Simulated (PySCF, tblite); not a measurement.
**C2H6BO3 radical: geometry, infrared bands and EPR parameters**

Wanted: the infrared bands and EPR parameters of C2H6BO3 radical (`[O]B(O)CCO`), by calculation.

Computed with tblite 0.8.0 and PySCF 2.14.0, with density-fitted response routines of our own, on a single molecule in the gas phase. Atoms are numbered from 0 throughout.

### Step 1. The starting structure

12 atoms, charge 0, multiplicity 2; geometry from: force field or distance geometry start.

Bonds of the start (Å): O0–B1 1.46, B1–O2 1.44, B1–C3 1.60, C3–C4 1.52, C4–O5 1.40, O2–H6 0.99, C3–H7 1.10, C3–H8 1.13, C4–H9 1.11, C4–H10 1.12, O5–H11 0.99.

### Step 2. Optimising the geometry with GFN2-xTB

What the job is given:

```
{"job": {"kind": "relax", "xc": "GFN2-xTB", "basis": "xTB"}, "charge": 0, "multiplicity": 2}
O     -2.161600    -1.170200     1.264300
B     -1.432900    -0.528600     0.169500
O     -2.133300     0.236700    -0.830200
C      0.151100    -0.720600     0.063800
C      0.884700     0.609300     0.174800
O      2.266400     0.405600     0.113800
H     -2.154400     1.168900    -0.484300
H      0.390600    -1.211300    -0.893700
H      0.495500    -1.397700     0.895400
H      0.636600     1.102700     1.137500
H      0.565800     1.289000    -0.659000
H      2.492700     0.215500    -0.830600
```

The run is started by

```console
$ OMP_NUM_THREADS=1 python probes_run.py task.json out
```

The driver reads the jobs from task.json and runs them one after another.

Log:

```text
step      E/eV     max force
  0    -563.61252    5.956
  1    -564.56047    3.018
  2    -564.39166    9.197
  3    -564.75581    1.121
  4    -564.78684    0.628
  5    -564.83194    0.669
  6    -564.85030    0.464
  7    -564.85919    0.309
  8    -564.86437    0.272
  9    -564.87761    0.509
 10    -564.88897    0.625
 11    -564.90164    0.550
 12    -564.91554    0.381
 13    -564.92856    0.400
 14    -564.94208    0.462
 15    -564.96001    0.700
 16    -564.96613    1.076
 17    -564.85274    2.878
 18    -564.99693    0.459
 19    -565.00894    0.399
 20    -565.02557    0.459
 21    -565.04279    0.938
 22    -565.05662    0.367
 23    -565.06152    0.258
 24    -565.07024    0.194
 25    -565.07349    0.188
 26    -565.07990    0.169
 27    -565.08388    0.177
 28    -565.08898    0.176
 29    -565.09321    0.207
 30    -565.09735    0.188
 31    -565.10003    0.113
 32    -565.10175    0.098
 33    -565.10312    0.087
 34    -565.10456    0.120
 35    -565.10589    0.099
 36    -565.10688    0.086
 37    -565.10770    0.072
 38    -565.10848    0.082
 39    -565.10938    0.088
 40    -565.11018    0.081
 41    -565.11072    0.073
 42    -565.11105    0.051
 43    -565.11132    0.055
 44    -565.11154    0.038
 45    -565.11167    0.028
 46    -565.11176    0.029
 47    -565.11183    0.030
 48    -565.11192    0.032
 49    -565.11202    0.028
 50    -565.11213    0.029
 51    -565.11226    0.034
 52    -565.11238    0.029
 53    -565.11246    0.021
 54    -565.11251    0.017
 55    -565.11255    0.017
 56    -565.11258    0.017
 57    -565.11262    0.014
 58    -565.11264    0.013
 59    -565.11266    0.011
 60    -565.11267    0.009
```

Relaxation path: (not every step is listed) (the energy doesn't fall at every step)

| step | energy from step 0 (eV) | largest force (eV/Å) |
| --- | --- | --- |
| 0 | 0.0000 | 5.9562 |
| 1 | -0.9479 | 3.0184 |
| 2 | -0.7791 | 9.1973 |
| 3 | -1.1433 | 1.1214 |
| 4 | -1.1743 | 0.6283 |
| 5 | -1.2194 | 0.6689 |
| 6 | -1.2378 | 0.4639 |
| 7 | -1.2467 | 0.3095 |
| 8 | -1.2518 | 0.2725 |
| 12 | -1.3030 | 0.3814 |
| 16 | -1.3536 | 1.0759 |
| 20 | -1.4130 | 0.4585 |
| 24 | -1.4577 | 0.1938 |
| 28 | -1.4765 | 0.1761 |
| 32 | -1.4892 | 0.0982 |
| 36 | -1.4944 | 0.0855 |
| 40 | -1.4977 | 0.0813 |
| 44 | -1.4990 | 0.0380 |
| 48 | -1.4994 | 0.0316 |
| 52 | -1.4999 | 0.0286 |
| 55 | -1.5000 | 0.0173 |
| 56 | -1.5001 | 0.0175 |
| 57 | -1.5001 | 0.0145 |
| 58 | -1.5001 | 0.0132 |
| 59 | -1.5001 | 0.0110 |
| 60 | -1.5001 | 0.0088 |

Distances of close pairs at the start and the end, largest changes first:

| bond | before (Å) | after (Å) | change (Å) |
| --- | --- | --- | --- |
| O0–B1 | 1.463 | 1.251 | -0.212 |
| B1–C3 | 1.599 | 1.746 | +0.147 |
| B1–O2 | 1.441 | 1.356 | -0.084 |
| C3–H8 | 1.126 | 1.084 | -0.042 |
| O2–H6 | 0.995 | 0.957 | -0.038 |
| C4–H10 | 1.122 | 1.095 | -0.027 |
| O5–H11 | 0.990 | 0.964 | -0.025 |
| C4–H9 | 1.110 | 1.091 | -0.019 |

The final coordinates are the input of the step that follows.

### Step 3. Harmonic vibrations with GFN2-xTB

What the job is given:

```
{"job": {"kind": "ir", "xc": "GFN2-xTB", "basis": "xTB"}, "charge": 0, "multiplicity": 2}
O     -2.011699    -1.160470     1.077454
B     -1.507011    -0.395349     0.226052
O     -1.855079     0.582347    -0.647318
C      0.206663    -0.697202     0.086538
C      0.934990     0.628724     0.171290
O      2.324158     0.399031     0.101576
H     -2.789119     0.790068    -0.637493
H      0.281310    -1.167030    -0.891534
H      0.514839    -1.380606     0.869815
H      0.764167     1.107514     1.136911
H      0.601259     1.301705    -0.626052
H      2.536721    -0.009418    -0.745899
```

Log:

```text
mode    cm-1     km/mol
  1      36.6      4.26
  2      67.6      3.19
  3     156.5      1.46
  4     275.9      7.28
  5     303.0      1.26
  6     366.4    172.58
  7     409.3     81.50
  8     424.0    108.86
  9     498.0    132.45
 10     586.5     53.19
 11     738.0     22.52
 12     878.8     11.91
 13     927.7    174.07
 14    1004.4     85.04
 15    1030.4     62.03
 16    1053.1     57.81
 17    1076.3      7.77
 18    1116.6     11.56
 19    1212.4     32.24
 20    1288.7     33.40
 21    1320.3     71.94
 22    1424.9      1.42
 23    1465.4      0.94
 24    1641.7    323.82
 25    2929.6     34.19
 26    2993.7      3.14
 27    3005.5     27.66
 28    3055.6     11.12
 29    3529.8     13.58
 30    3626.4     38.37
```

The strongest bands and the atoms that carry them (share of the mass-weighted mode):

| cm⁻¹ | km/mol | atoms |
| --- | --- | --- |
| 366 | 172.6 | H11 75 %, O5 15 % |
| 409 | 81.5 | H6 57 %, B1 20 % |
| 424 | 108.9 | H6 37 %, B1 29 %, O0 15 % |
| 498 | 132.4 | B1 57 %, O2 10 %, H6 10 % |
| 928 | 174.1 | O2 48 %, H6 23 %, O0 18 % |
| 1004 | 85.0 | H6 49 %, B1 16 % |
| 1320 | 71.9 | H9 44 %, H11 25 %, C4 14 %, H10 10 % |
| 1642 | 323.8 | B1 66 %, O0 31 % |

### Step 4. g tensor and hyperfine couplings: B3LYP/pcH-1

Same as in step 3 but for these lines:

```diff
@@ -1,2 +1,2 @@
-{"job": {"kind": "ir", "xc": "GFN2-xTB", "basis": "xTB"}, "charge": 0, "multiplicity": 2}
+{"job": {"kind": "epr", "basis": "pcH-1"}, "charge": 0, "multiplicity": 2}
 O     -2.011699    -1.160470     1.077454
```

Level: UKS B3LYP, pcH-1 on B C H O, non-relativistic, mean-field spin-orbit, GIAO.

Log:

```text
UKS, coarse grid
  cycle   1  E = -330.12889549  |g| = 8.41e-01
  cycle   2  E = -329.31422916  |g| = 1.61e+00
  cycle   3  E = -330.34032497  |g| = 3.78e-01
  cycle   4  E = -330.39289610  |g| = 1.63e-01
  cycle   5  E = -330.40164632  |g| = 6.02e-02
  cycle   6  E = -330.40294141  |g| = 3.26e-02
  cycle   7  E = -330.40334278  |g| = 1.44e-02
  cycle   8  E = -330.40344459  |g| = 3.91e-03
  cycle   9  E = -330.40345295  |g| = 1.02e-03
  cycle  10  E = -330.40345322  |g| = 4.78e-04
UKS, final grid
  cycle   1  E = -330.40349326  |g| = 8.67e-04
  cycle   2  E = -330.40349144  |g| = 2.30e-03
  cycle   3  E = -330.40349362  |g| = 1.39e-04
  cycle   4  E = -330.40349363  |g| = 5.48e-05
  cycle   5  E = -330.40349363  |g| = 3.69e-05
  cycle   6  E = -330.40349363  |g| = 9.29e-06
E = -330.40349363 Eh   <S^2> = 0.7561 (exact 0.7500)
g shifts (ppm)      1          2          3
  rmc          -281       -281       -281
  gc              5         71         48
  oz_so         284       4330       4949
  total           9       4120       4715
hyperfine (MHz)  atom isotope    a_iso     a_fc   dipolar eigenvalues
    0   17O     -39.26     -39.26   -182.38     87.63     94.75
    1   11B     -33.10     -33.10    -11.52     -2.94     14.46
    2   17O     -44.98     -44.98    -12.37      5.79      6.58
    3   13C      68.86      68.86    -33.10    -32.11     65.22
    4   13C       7.54       7.54     -3.17     -2.96      6.13
    5   17O      -5.72      -5.72    -27.27     13.07     14.20
    6    1H      10.28      10.28     -5.01     -0.12      5.13
    7    1H       8.73       8.73    -15.30     -1.56     16.86
    8    1H     -21.27     -21.27    -15.87     -2.01     17.87
    9    1H       3.08       3.08     -4.22     -1.26      5.48
   10    1H       2.27       2.27     -3.73     -1.29      5.03
   11    1H      -5.53      -5.53     -7.36     -1.48      8.84
```

Wall time 37 s (1 thread of Arm Neoverse V1, shared host); peak memory 0.73 GiB.

Principal g values 2.00233, 2.00644, 2.00703; g(iso) = 2.00527, against 2.00232 for a free electron.

Mean a(iso) over the nuclei that a row names, and the largest dipolar term of the row (other rows stand at the frozen geometry):

| nuclei | isotope | a(iso) (MHz) | a(iso) (G, at g = 2.0023) | largest dipolar term (MHz) |
| --- | --- | --- | --- | --- |
| C3 | 13C | 68.9 | 24.6 | 65.2 |
| O2 | 17O | -45.0 | -16.1 | -12.4 |
| O0 | 17O | -39.3 | -14.0 | -182.4 |
| B1 | 11B | -33.1 | -11.8 | 14.5 |
| H6 | 1H | 10.3 | 3.7 | 5.1 |
| C4 | 13C | 7.5 | 2.7 | 6.1 |
| H7, H8 | 1H | -6.3 | -2.2 | 17.9 |
| O5 | 17O | -5.7 | -2.0 | -27.3 |
| H11 | 1H | -5.5 | -2.0 | 8.8 |
| H9, H10 | 1H | 2.7 | 1.0 | 5.5 |

Mulliken spin populations:

| atom | value (e) |
| --- | --- |
| O0 | 0.60 |
| B1 | -0.03 |
| O2 | 0.02 |
| C3 | 0.34 |
| C4 | 0.00 |
| O5 | 0.07 |
| H6 | 0.01 |
| H7 | 0.00 |
| H8 | -0.01 |
| H9 | 0.00 |
| H10 | 0.00 |
| H11 | 0.00 |

In first order the couplings over 0.8 MHz of 11B, 1H give 144 distinct lines over 47.5 G, if the averaged nuclei exchange fast; the same motion can average rows kept apart here too.

Orbitals, density, ELF and potential are computed afterwards from the orbital file.

ELF in a plane through or near 5 of the atoms.

Ten even steps from ' ' (0.00) to '@' (1.00):
```
                                                        
                                                        
                                                        
                      ....                              
                    ==%%@@**      ....                  
                    ##@@@@@@    ::++==::--++++..        
          ..--::    ##@@@@@@..  ++%%##**##%%%%++        
        ..==**##--::**@@@@@@....**%%%%##@@@@%%**        
        ..++##%%##**====**++    --%%####******::        
        ..++##====%%++::++**--::--**##**::..            
        ..==**%%%%**--##@@**##%%++##..::::              
          ::++####--  ==++..==%%##..==##**--..          
          ..::==::  ..##@@%%##++==++%%%%##++--..        
                    ==@@@@@@%%....==##%%%%**==..        
                    ++@@@@@@##    --##%%##++--          
                    --%%@@@@++    ::==++==::..          
                      ::==--        ......              
                                                        
                                                        
                                                        
```
The map spans 10.6 Å across and 8.5 Å up, centred on the molecule. Atoms in the plane (x, y in Å): B1 (1.5, -0.3), C3 (-0.2, -0.7), O5 (-2.3, 0.2), H8 (-0.4, -1.6), H10 (-0.7, 1.4).

log10 of the density (e/Å³) in the same plane.

Ten even steps from ' ' (-4.0) to '@' (1.3):
```
                                                        
                                                        
                    ........                            
                ....::::::::::....::::::....            
              ..::----======--------====----::..        
          ::::----==++++++++======++++++++====::..      
        ::--====++++**####**++++++**####**++++--..      
      ::--++++******######**++++**##%%%%##**++==::      
      ::==**##%%######%%##**++++**##%%%%##**++--..      
    ..--==**##@@@@%%##%%####******######**++==--..      
      --==**##%%%%##**####%%######@@%%##**++==--..      
      ::--++**********####%%##############++==--::      
      ..::====++++++++**##%%##****##%%%%##**++--::      
        ..::----====++**####**++++**##%%##**++--::      
            ..::::--==++****++++++++******++==--..      
                ..::--==++++========++++++==--::        
                ....::--------::::----------::          
                    ....::::........::::....            
                                                        
                                                        
```
The map spans 10.6 Å across and 8.5 Å up, centred on the molecule. Atoms in the plane (x, y in Å): B1 (1.5, -0.3), C3 (-0.2, -0.7), O5 (-2.3, 0.2), H8 (-0.4, -1.6), H10 (-0.7, 1.4).

On the surface of density 0.002 e/bohr³ the electrostatic potential runs from -1.53 V near O0 to 2.60 V near H6.

The spin density lies nearest to O0 53 %; C3 23 %; B1 7 % (both signs); O5 6 %.

### Step 5. Outcome

| quantity | value |
| --- | --- |
| strongest single infrared mode (GFN2-xTB) | 1642 cm⁻¹, 324 km/mol |
| zero-point energy (GFN2-xTB) | 55.0 kcal/mol |
| g(iso) (B3LYP) | 2.00527 |
| ⟨S²⟩ | 0.756 (exact 0.75) |
| largest a(iso) (averaged by class) | 13C on C3, 68.9 MHz |
| potential on the surface of density 0.002 e/bohr³, 1st and 99th percentile | -1.53 V and 2.60 V |

The optimisation took 60 steps and gained 1.500 eV; among the close pairs (by a distance rule), O0–B1 changed most, from 1.463 to 1.251 Å. No mode is imaginary among the 30: a minimum at this level. The strongest single mode, at 1642 cm⁻¹, moves mainly B1. Unscaled tight-binding wavenumbers are off by several per cent, some by more. Its intensities can rank the bands wrongly. O0 carries the largest spin population, 0.60 e. The isotropic g lies 2.9 ppt above the free-electron value. These values are for one conformer; the search (at its own cheap level) found 2 more, at 0.00, 3.60 kcal/mol (those within 0.05 may be mirror or relabelled copies), and measured spectra average over such forms.
